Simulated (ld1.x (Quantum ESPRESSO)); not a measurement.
# Ce: generating and testing a TM potential

Do these settings give a usable potential? It is generated, then checked for transferability, scattering, ghosts and hardness.

Method: ld1.x (Quantum ESPRESSO) 7.5, PBE, scalar-relativistic.

**1. The design**

Typed settings, in words:

| Property | Result |
| --- | --- |
| element | cerium (Ce, Z = 58) |
| type | norm-conserving Troullier–Martins (Kleinman–Bylander form) |
| frozen core | [Kr] 4d10 |
| valence charge | 12 |
| reference configuration | 4f1 5s2 5p6 5d1 6s2 6p0 |
| partial waves | 5p (bound): rc 1.75 bohr; 5d (bound): rc 3.40 bohr; 4f (bound): rc 0.90 bohr; 5s (bound): rc 1.75 bohr |
| occupied shells without a wave | 6s |
| local potential | the s channel |
| core correction | not asked for |

**2. Generation**

Input file Ce.in:

```
 &input
   title='Ce', zed=58., rel=1, dft='PBE', iswitch=3,
   config='[Xe] 4f1 5d1 6s2 6p0',
   nld=4, rlderiv=3.70, eminld=-5.0, emaxld=5.0, deld=0.02
 /
 &inputp
   pseudotype=2, tm=.true., lloc=0,
   nlcc=.false.,
   file_pseudopw='Ce.UPF', file_wfcaegen='ae.wfc', file_wfcncgen='nc.wfc', file_beta='beta', file_chi='chi'
 /
4
5P  2  1   6.00   0.00  1.75  1.75  0.0
5D  3  2   1.00   0.00  3.40  3.40  0.0
4F  4  3   1.00   0.00  0.90  0.90  0.0
5S  1  0   2.00   0.00  1.75  1.75  0.0
 &test
   configts(1)='4f1 5s2 5p6 5d1 6s2 6p0'
 /
```

Command:

```sh
$ ld1.x < Ce.in > Ce.out
```

The output, Ce.out (without the banner and most projector matrices):

```text
     Program LD1 v.7.5
     --------------------------- All-electron run ----------------------------

     Ce
     scalar relativistic calculation

     atomic number is 58.00
     dft =PBE   lsd =0 sic =0 latt =0  beta=0.20 tr2=1.0E-14
     Exchange-correlation= PBE
                           (   1   4   3   4   0   0   0)
     mesh =1255 r(mesh) = 100.94310 a.u. xmin = -7.00 dx = 0.01250
     1 Ry =  13.60569312 eV, c = 137.03599908

     n l     nl                  e(Ry)          e(Ha)          e(eV)
     1 0     1S 1( 2.00)     -2959.8822     -1479.9411    -40271.2494
     2 0     2S 1( 2.00)      -473.9186      -236.9593     -6447.9906
     2 1     2P 1( 6.00)      -424.4245      -212.2122     -5774.5890
     3 0     3S 1( 2.00)      -102.0511       -51.0255     -1388.4756
     3 1     3P 1( 6.00)       -86.3125       -43.1563     -1174.3417
     4 0     4S 1( 2.00)       -20.6496       -10.3248      -280.9523
     4 1     4P 1( 6.00)       -15.5126        -7.7563      -211.0600
     3 2     3D 1(10.00)       -63.9638       -31.9819      -870.2723
     5 0     5S 1( 2.00)        -2.9833        -1.4916       -40.5896
     5 1     5P 1( 6.00)        -1.7070        -0.8535       -23.2249
     4 2     4D 1(10.00)        -8.1205        -4.0602      -110.4850
     4 3     4F 1( 1.00)        -0.3955        -0.1978        -5.3816
     5 2     5D 1( 1.00)        -0.2248        -0.1124        -3.0589
     6 0     6S 1( 2.00)        -0.2752        -0.1376        -3.7445
     6 1     6P 1( 0.00)        -0.0991        -0.0495        -1.3482

     final scf error:  9.3E-15 reached in  34 iterations

     Etot =  -17720.920199 Ry,   -8860.460100 Ha, -241105.402090 eV

     Ekin =   18783.408991 Ry,    9391.704496 Ha,  255561.298541 eV
     Encl =  -42926.196824 Ry,  -21463.098412 Ha, -584040.660919 eV
     Eh   =    6840.264268 Ry,    3420.132134 Ha,   93066.536514 eV
     Exc  =    -418.396635 Ry,    -209.198318 Ha,   -5692.576226 eV

     normalization and overlap integrals

     s(1S/1S) =  1.000000  <r> =   0.0246  <r2> =    0.0008  r(max) =   0.0158
     s(2S/2S) =  1.000000  <r> =   0.1052  <r2> =    0.0131  r(max) =   0.0887
     s(2P/2P) =  1.000000  <r> =   0.0924  <r2> =    0.0104  r(max) =   0.0717
     s(3S/3S) =  1.000000  <r> =   0.2786  <r2> =    0.0887  r(max) =   0.2534
     s(3P/3P) =  1.000000  <r> =   0.2767  <r2> =    0.0887  r(max) =   0.2502
     s(4S/4S) =  1.000000  <r> =   0.6373  <r2> =    0.4581  r(max) =   0.5928
     s(4P/4P) =  1.000000  <r> =   0.6748  <r2> =    0.5175  r(max) =   0.6154
     s(3D/3D) =  1.000000  <r> =   0.2536  <r2> =    0.0758  r(max) =   0.2049
     s(5S/5S) =  1.000000  <r> =   1.5175  <r2> =    2.5863  r(max) =   1.3697
     s(5P/5P) =  1.000000  <r> =   1.7596  <r2> =    3.5093  r(max) =   1.5520
     s(4D/4D) =  1.000000  <r> =   0.7442  <r2> =    0.6422  r(max) =   0.6551
     s(4F/4F) =  1.000000  <r> =   1.1051  <r2> =    1.6272  r(max) =   0.7061
     s(5D/5D) =  1.000000  <r> =   2.9518  <r2> =   10.5529  r(max) =   2.1480
     s(6S/6S) =  1.000000  <r> =   4.3478  <r2> =   21.4049  r(max) =   3.7231
     s(6P/6P) =  1.000000  <r> =   5.9220  <r2> =   40.2248  r(max) =   4.9016

     ------------------------ End of All-electron run ------------------------

     --------------------- Generating NC pseudopotential ---------------------

      Generating local pot.: lloc=0, matching radius rcloc =   1.7500

      Wfc   5P  rcut= 1.759  Using Troullier-Martins method

      Wfc   5D  rcut= 3.369  Using Troullier-Martins method

      Wfc   4F  rcut= 0.895  Using Troullier-Martins method

     ------------------- End of pseudopotential generation -------------------

     [... the all-electron block is printed once more ...]


     Computing logarithmic derivative in   3.69998

       Warning: n=3, l=1 expected 1 nodes, found 0
       Setting wfc to zero for this iteration
       (This warning will only be printed once per wavefunction)

     Computing logarithmic derivative in   3.69998
     Computing the partial wave expansion
       no projector for channel:   0
     R is outside the sphere for l=    1 j= 0.00
     R is outside the sphere for l=    2 j= 0.00
     R is outside the sphere for l=    3 j= 0.00

     ---------------------- Testing the pseudopotential ----------------------

     Ce
     scalar relativistic calculation

     atomic number is 58.00   valence charge is 12.00
     dft =PBE   lsd =0 sic =0 latt =0  beta=0.20 tr2=1.0E-14
     mesh =1255 r(mesh) = 100.94310 xmin = -7.00 dx = 0.01250

     n l     nl             e AE (Ry)        e PS (Ry)    De AE-PS (Ry)
     4 3     4F   1( 1.00)       -0.39554       -0.39520       -0.00034
     1 0     5S   1( 2.00)       -2.98328       -2.98330        0.00001
     2 1     5P   1( 6.00)       -1.70700       -1.70701        0.00001
     3 2     5D   1( 1.00)       -0.22482       -0.22482        0.00000
     2 0     6S   1( 2.00)       -0.27522       -0.28177        0.00655  !
     3 1     6P   1( 0.00)       -0.09909       -0.09909        0.00000

     eps = 8.5E-15  iter = 28

     Etot =  -17720.920199 Ry,   -8860.460100 Ha, -241105.402090 eV
     Etotps =   -77.163014 Ry,     -38.581507 Ha,   -1049.856289 eV

     Ekin =      39.911581 Ry,      19.955790 Ha,     543.024722 eV
     Encl =    -149.199809 Ry,     -74.599904 Ha,   -2029.966811 eV
     Ehrt =      62.640638 Ry,      31.320319 Ha,     852.269304 eV
     Ecxc =      -9.632080 Ry,      -4.816040 Ha,    -131.051119 eV
     Epseu=     -20.883345 Ry,     -10.441673 Ha,    -284.132384 eV

     ---------------------- End of pseudopotential test ----------------------
```

Wall time 2.3 s (1 thread of Neoverse-V2, shared host). This counts the later configuration tests of the new file too.

All-electron and pseudo partial waves u(r) = r·R(r), from the program's wave files:

```
r (bohr)    5p AE   5p PS
   0.170   0.2698  0.0139
   0.340  -0.0844  0.0567
   0.510  -0.4531  0.1324
   0.680  -0.2832  0.2452
   0.850   0.1027  0.3950
   1.020   0.4601  0.5671
   1.190   0.7061  0.7284
   1.360   0.8380  0.8392
   1.530   0.8794  0.8792
   1.700   0.8580  0.8580
   1.870   0.7984  0.7984
   2.040   0.7191  0.7191
   2.210   0.6327  0.6327
   2.380   0.5472  0.5472
   2.550   0.4672  0.4672
   2.720   0.3950  0.3950
   2.890   0.3316  0.3316
   3.060   0.2767  0.2767
   3.230   0.2299  0.2299
   3.400   0.1903  0.1903
   3.570   0.1571  0.1571
   3.740   0.1294  0.1294
   3.910   0.1063  0.1063
   4.080   0.0871  0.0871
   4.250   0.0713  0.0713
   4.420   0.0583  0.0583
```

**3. Transferability test**

Input file Ce.test.in:

```
 &input
   title='Ce', zed=58., rel=1, dft='PBE', iswitch=2,
   config='[Xe] 4f1 5d1 6s2 6p0'
 /
 &test
   file_pseudo='Ce.UPF', nconf=8,
   configts(1)='4f1 5s2 5p6 5d1 6s2 6p0',
   configts(2)='4f1 5s2 5p6 5d1 6s1 6p0',
   configts(3)='4f1 5s2 5p6 5d1 6s0 6p0',
   configts(4)='4f1 5s2 5p6 5d0 6s0 6p0',
   configts(5)='4f1 5s2 5p6 5d1 6s1.5 6p0',
   configts(6)='4f1 5s2 5p6 5d1.5 6s1.5 6p0',
   configts(7)='4f1 5s2 5p6 5d1 6s0 6p1',
   configts(8)='4f2 5s2 5p6 5d1 6s0 6p0'
 /
```

Command:

```sh
$ ld1.x < Ce.test.in > Ce.test.out
```

Ce.test.out, the pseudopotential blocks, each with the warnings that came before it:

```text
     BEWARE! Errors in PS-KS equations
     Warning: n=3, l=1 expected 1 nodes, found 0
     ---------------------- Testing the pseudopotential ----------------------

     Ce
     scalar relativistic calculation

     atomic number is 58.00   valence charge is 12.00
     dft =PBE   lsd =0 sic =0 latt =0  beta=0.20 tr2=1.0E-14
     mesh =1255 r(mesh) = 100.94310 xmin = -7.00 dx = 0.01250

     n l     nl             e AE (Ry)        e PS (Ry)    De AE-PS (Ry)
     4 3     4F   1( 1.00)       -0.39554       -0.39520       -0.00034
     1 0     5S   1( 2.00)       -2.98328       -2.98330        0.00001
     2 1     5P   1( 6.00)       -1.70700       -1.70701        0.00001
     3 2     5D   1( 1.00)       -0.22482       -0.22482        0.00000
     2 0     6S   1( 2.00)       -0.27522       -0.28177        0.00655  !
     3 1     6P   1( 0.00)       -0.09909       -0.09909        0.00000

     eps = 8.7E-15  iter = 27

     Etot =  -17720.920199 Ry,   -8860.460100 Ha, -241105.402089 eV
     Etotps =   -77.163014 Ry,     -38.581507 Ha,   -1049.856288 eV

     Ekin =      39.911581 Ry,      19.955791 Ha,     543.024729 eV
     Encl =    -149.199809 Ry,     -74.599904 Ha,   -2029.966810 eV
     Ehrt =      62.640638 Ry,      31.320319 Ha,     852.269304 eV
     Ecxc =      -9.632080 Ry,      -4.816040 Ha,    -131.051119 eV
     Epseu=     -20.883346 Ry,     -10.441673 Ha,    -284.132392 eV

     ---------------------- End of pseudopotential test ----------------------

     ---------------------- Testing the pseudopotential ----------------------

     Ce
     [...]
     n l     nl             e AE (Ry)        e PS (Ry)    De AE-PS (Ry)
     4 3     4F   1( 1.00)       -0.82941       -0.83661        0.00720  !
     1 0     5S   1( 2.00)       -3.41721       -3.42311        0.00590  !
     2 1     5P   1( 6.00)       -2.13984       -2.14515        0.00531  !
     3 2     5D   1( 1.00)       -0.62936       -0.63312        0.00376
     2 0     6S   1( 1.00)       -0.62399       -0.63536        0.01137  !
     3 1     6P   1( 0.00)       -0.40113       -0.40113        0.00000

     eps = 5.7E-15  iter = 24

     Etot =  -17720.474066 Ry,   -8860.237033 Ha, -241099.332135 eV
     Etotps =   -76.707978 Ry,     -38.353989 Ha,   -1043.665213 eV
     dEtot_ae =       0.446133 Ry
     dEtot_ps =       0.455036 Ry,   Delta E=      -0.008902 Ry

     [...]
     ---------------------- End of pseudopotential test ----------------------

     ---------------------- Testing the pseudopotential ----------------------

     Ce
     [...]
     n l     nl             e AE (Ry)        e PS (Ry)    De AE-PS (Ry)
     4 3     4F   1( 1.00)       -1.33614       -1.35453        0.01839  !
     1 0     5S   1( 2.00)       -3.92280       -3.93704        0.01424  !
     2 1     5P   1( 6.00)       -2.64115       -2.65375        0.01260  !
     3 2     5D   1( 1.00)       -1.09179       -1.10081        0.00903  !
     2 0     6S   1( 0.00)       -1.01157       -1.03007        0.01850  !
     3 1     6P   1( 0.00)       -0.74086       -0.22226       -0.51860  !

     eps = 1.3E-15  iter = 16

     Etot =  -17719.659619 Ry,   -8859.829810 Ha, -241088.251027 eV
     Etotps =   -75.878666 Ry,     -37.939333 Ha,   -1032.381851 eV
     dEtot_ae =       1.260580 Ry
     dEtot_ps =       1.284347 Ry,   Delta E=      -0.023768 Ry

     [...]
     ---------------------- End of pseudopotential test ----------------------

     ---------------------- Testing the pseudopotential ----------------------

     Ce
     [...]
     n l     nl             e AE (Ry)        e PS (Ry)    De AE-PS (Ry)
     4 3     4F   1( 1.00)       -2.10539       -2.11819        0.01280  !
     1 0     5S   1( 2.00)       -4.67952       -4.69355        0.01403  !
     2 1     5P   1( 6.00)       -3.37517       -3.38855        0.01339  !
     3 2     5D   1( 0.00)       -1.73911       -1.74944        0.01033  !
     2 0     6S   1( 0.00)       -1.51986       -1.54574        0.02588  !
     3 1     6P   1( 0.00)       -1.18253       -0.35476       -0.82777  !

     eps = 2.5E-15  iter = 18

     Etot =  -17718.250004 Ry,   -8859.125002 Ha, -241069.072228 eV
     Etotps =   -74.459239 Ry,     -37.229620 Ha,   -1013.069557 eV
     dEtot_ae =       2.670196 Ry
     dEtot_ps =       2.703775 Ry,   Delta E=      -0.033579 Ry

     [...]
     ---------------------- End of pseudopotential test ----------------------

     ---------------------- Testing the pseudopotential ----------------------

     Ce
     [...]
     n l     nl             e AE (Ry)        e PS (Ry)    De AE-PS (Ry)
     4 3     4F   1( 1.00)       -0.60249       -0.60555        0.00306
     1 0     5S   1( 2.00)       -3.19035       -3.19306        0.00271
     2 1     5P   1( 6.00)       -1.91382       -1.91629        0.00247
     3 2     5D   1( 1.00)       -0.41909       -0.42083        0.00175
     2 0     6S   1( 1.50)       -0.44456       -0.45329        0.00873  !
     3 1     6P   1( 0.00)       -0.24457       -0.24457        0.00000

     eps = 4.8E-15  iter = 26

     Etot =  -17720.740769 Ry,   -8860.370385 Ha, -241102.960819 eV
     Etotps =   -76.979736 Ry,     -38.489868 Ha,   -1047.362667 eV
     dEtot_ae =       0.179430 Ry
     dEtot_ps =       0.183278 Ry,   Delta E=      -0.003848 Ry

     [...]
     ---------------------- End of pseudopotential test ----------------------

     ---------------------- Testing the pseudopotential ----------------------

     Ce
     [...]
     n l     nl             e AE (Ry)        e PS (Ry)    De AE-PS (Ry)
     4 3     4F   1( 1.00)       -0.33349       -0.33890        0.00541  !
     1 0     5S   1( 2.00)       -2.92151       -2.92471        0.00320
     2 1     5P   1( 6.00)       -1.64998       -1.65243        0.00245
     3 2     5D   1( 1.50)       -0.18793       -0.18923        0.00130
     2 0     6S   1( 1.50)       -0.25409       -0.26100        0.00691  !
     3 1     6P   1( 0.00)       -0.08762       -0.08762        0.00000

     eps = 7.9E-15  iter = 24

     Etot =  -17720.891045 Ry,   -8860.445522 Ha, -241105.005422 eV
     Etotps =   -77.130755 Ry,     -38.565377 Ha,   -1049.417380 eV
     dEtot_ae =       0.029154 Ry
     dEtot_ps =       0.032259 Ry,   Delta E=      -0.003105 Ry

     [...]
     ---------------------- End of pseudopotential test ----------------------

     BEWARE! Errors in PS-KS equations
     Warning: n=3, l=2 expected 0 nodes, found 1
     ---------------------- Testing the pseudopotential ----------------------

     Ce
     [...]
     n l     nl             e AE (Ry)        e PS (Ry)    De AE-PS (Ry)
     4 3     4F   1( 1.00)       -0.90844       -1.16840        0.25995  !
     1 0     5S   1( 2.00)       -3.49672       -3.75163        0.25491  !
     2 1     5P   1( 6.00)       -2.21728       -2.46906        0.25178  !
     3 2     5D   1( 1.00)       -0.69102       -0.92017        0.22915  !
     2 0     6S   1( 0.00)       -0.66764       -0.34064       -0.32700  !
     3 1     6P   1( 1.00)       -0.44238       -0.00000       -0.44238  !

     eps = 5.6E-15  iter = 60

     Etot =  -17720.249884 Ry,   -8860.124942 Ha, -241096.281981 eV
     Etotps =   -75.921327 Ry,     -37.960664 Ha,   -1032.962280 eV
     dEtot_ae =       0.670316 Ry
     dEtot_ps =       1.241687 Ry,   Delta E=      -0.571371 Ry

     [...]
     ---------------------- End of pseudopotential test ----------------------

     ---------------------- Testing the pseudopotential ----------------------

     Ce
     [...]
     n l     nl             e AE (Ry)        e PS (Ry)    De AE-PS (Ry)
     4 3     4F   1( 2.00)       -0.33650       -0.34036        0.00386
     1 0     5S   1( 2.00)       -3.04833       -3.05577        0.00744  !
     2 1     5P   1( 6.00)       -1.82651       -1.83794        0.01143  !
     3 2     5D   1( 1.00)       -0.45360       -0.46302        0.00942  !
     2 0     6S   1( 0.00)       -0.52518       -0.53350        0.00832  !
     3 1     6P   1( 0.00)       -0.33358       -0.33358        0.00000

     eps = 3.7E-15  iter = 22

     Etot =  -17720.470399 Ry,   -8860.235200 Ha, -241099.282245 eV
     Etotps =   -76.699056 Ry,     -38.349528 Ha,   -1043.543815 eV
     dEtot_ae =       0.449800 Ry
     dEtot_ps =       0.463958 Ry,   Delta E=      -0.014158 Ry

     [...]
     ---------------------- End of pseudopotential test ----------------------
```

1 test gave no usable energy difference (4f1 5s2 5p6 5d1 6s0 6p1).

Energies count from the reference configuration 4f1 5s2 5p6 5d1 6s2 6p0; the error is all-electron less pseudo.

```tsv
valence configuration	charge	ΔE all-electron (eV)	error AE − PS (meV)
4f1 5s2 5p6 5d1 6s1 6p0	+1	6.070	-121
4f1 5s2 5p6 5d1 6s0 6p0	+2	17.151	-323
4f1 5s2 5p6 5d0 6s0 6p0	+3	36.330	-457
4f1 5s2 5p6 5d1 6s1.5 6p0	+0.5	2.441	-52
4f1 5s2 5p6 5d1.5 6s1.5 6p0	0	0.397	-42
4f2 5s2 5p6 5d1 6s0 6p0	+1	6.120	-193
```

**4. Scattering by logarithmic derivatives**

Taken from the files of the generation run. The phase is arctan(r·u′/u) with u = r·R, unwrapped, with energies in Ry. A pole is an energy at which the radial function vanishes at the test radius. The pseudo phase is shifted by a multiple of π to meet the all-electron one at the reference energy. Levels narrower than the energy grid can be missing from the poles. The last column is the largest difference on the grid between −1 and +1 Ry.

| channel | radius (bohr) | reference (Ry) | poles AE | poles PS | window around the reference with phases within 0.05 rad (Ry) | largest difference near zero (rad) |
| --- | --- | --- | --- | --- | --- | --- |
| s | 3.70 | -2.98 | -2.97, 1.08 | -2.97, 0.99 | below -0.4 | 0.069 |
| p | 3.70 | -1.71 | -1.66, 1.92 | -1.66, 1.87 | below 3.5 | 0.028 |
| d | 3.70 | -0.22 | 0.11, 3.48 | 0.11, 3.42 | the whole range | 0.003 |
| f | 3.70 | -0.40 | -0.38, 2.08 | -0.38, 2.14 | below 0.9 | 0.051 |

Phases (rad) along the scan:

| E (Ry) | s AE | s PS | d AE | d PS |
| --- | --- | --- | --- | --- |
| -5.00 | 1.440 | 1.440 | 1.448 | 1.448 |
| -4.48 | 1.431 | 1.431 | 1.441 | 1.441 |
| -3.96 | 1.420 | 1.420 | 1.432 | 1.432 |
| -3.44 | 1.402 | 1.402 | 1.421 | 1.421 |
| -2.92 | -1.696 | -1.696 | 1.407 | 1.407 |
| -2.40 | -1.765 | -1.765 | 1.389 | 1.389 |
| -1.88 | -1.805 | -1.806 | 1.361 | 1.361 |
| -1.36 | -1.873 | -1.873 | 1.314 | 1.314 |
| -0.84 | -2.035 | -2.040 | 1.198 | 1.198 |
| -0.32 | -2.873 | -2.942 | -0.121 | -0.121 |
| 0.20 | -4.370 | -4.402 | -1.621 | -1.621 |
| 0.72 | -4.636 | -4.652 | -1.825 | -1.826 |
| 1.24 | -4.739 | -4.757 | -2.224 | -2.235 |
| 1.76 | -4.817 | -4.844 | -3.952 | -3.979 |
| 2.28 | -4.914 | -4.981 | -4.490 | -4.497 |
| 2.80 | -5.145 | -5.527 | -4.626 | -4.632 |
| 3.32 | -6.504 | -7.343 | -4.696 | -4.701 |
| 3.84 | -7.521 | -7.671 | -4.748 | -4.754 |
| 4.36 | -7.701 | -7.770 | -4.800 | -4.811 |
| 4.88 | -7.774 | -7.823 | -4.875 | -4.900 |

**5. Plane-wave convergence, by spherical Bessel functions**

A separate test, outside the generator: the pseudo-atom's Hamiltonian at the reference potential is diagonalised in spherical Bessel functions j_l(qr) that vanish at 20 bohr, with q² up to the cutoff.

All-electron valence levels (Ry): 5p -1.7070, 6p -0.0991, 5d -0.2248, 4f -0.3955, 5s -2.9833, 6s -0.2752. The lowest levels of each channel (Ry) by cutoff; the last column sums, over occupied levels, occupation times the distance from the level at 400 Ry. A positive value at high cutoff is not a bound level.

```
cutoff (Ry)     p #1     p #2     d #1     f #1     s #1     s #2  Σ f·Δε (mRy)
          8  -1.6245  -0.0931  -0.2070   0.0902  -2.6659  -0.2405        1716.1
         25  -1.7017  -0.0991  -0.2248   0.0901  -2.9598  -0.2796         569.0
         50  -1.7063  -0.0996  -0.2248   0.0901  -2.9823  -0.2817         492.5
        100  -1.7071  -0.0997  -0.2248   0.0901  -2.9833  -0.2818         485.4
        180  -1.7071  -0.0997  -0.2248  -0.0449  -2.9834  -0.2818         350.4
        300  -1.7071  -0.0997  -0.2248  -0.3912  -2.9834  -0.2818           4.1
        400  -1.7071  -0.0997  -0.2248  -0.3952  -2.9834  -0.2818           0.0
```

The sum stays within 10 mRy from 300 Ry and within 1 mRy only somewhere over 300 Ry. The sum leaves out empty levels, which can need more. Ghost test: no level below the all-electron spectrum of its channel (p, d, f, s tested).

**6. Results**

| quantity | value |
| --- | --- |
| cutoffs for 10 and 1 mRy, occupied levels | 300 Ry and over 300 Ry |
| bound ghosts | none found |
| largest miss of a reference level | 89 meV (6s) |
| largest test error (AE − PS) | -457 meV, for 4f1 5s2 5p6 5d0 6s0 6p0 (1 test unsolved) |
| largest phase difference near zero energy, channels read | 0.069 rad |

What this shows: Already in the reference configuration the 6s level is off by 89 meV; it has no partial wave or projector of its own. The worst unpolarised test, 4f1 5s2 5p6 5d0 6s0 6p0, is off by 457 meV on 36.3 eV; by total energies transferability rates as poor. Of the tests 1 gave no usable energy difference, which is a warning in itself. It counts as very hard, with 300 Ry needed at the looser tolerance. The tighter tolerance needs over 300 Ry, and converged work needs a cutoff nearer that. The slowest occupied level is 4f: taken alone it needs over 300 Ry to come within 1 mRy, against 60 Ry for 5s. The Bessel-basis test finds no level below the valence levels. Of the channels read, s scatters worst near zero energy, by up to 0.07 rad. These are tests on the free atom; a crystal test is still owed.
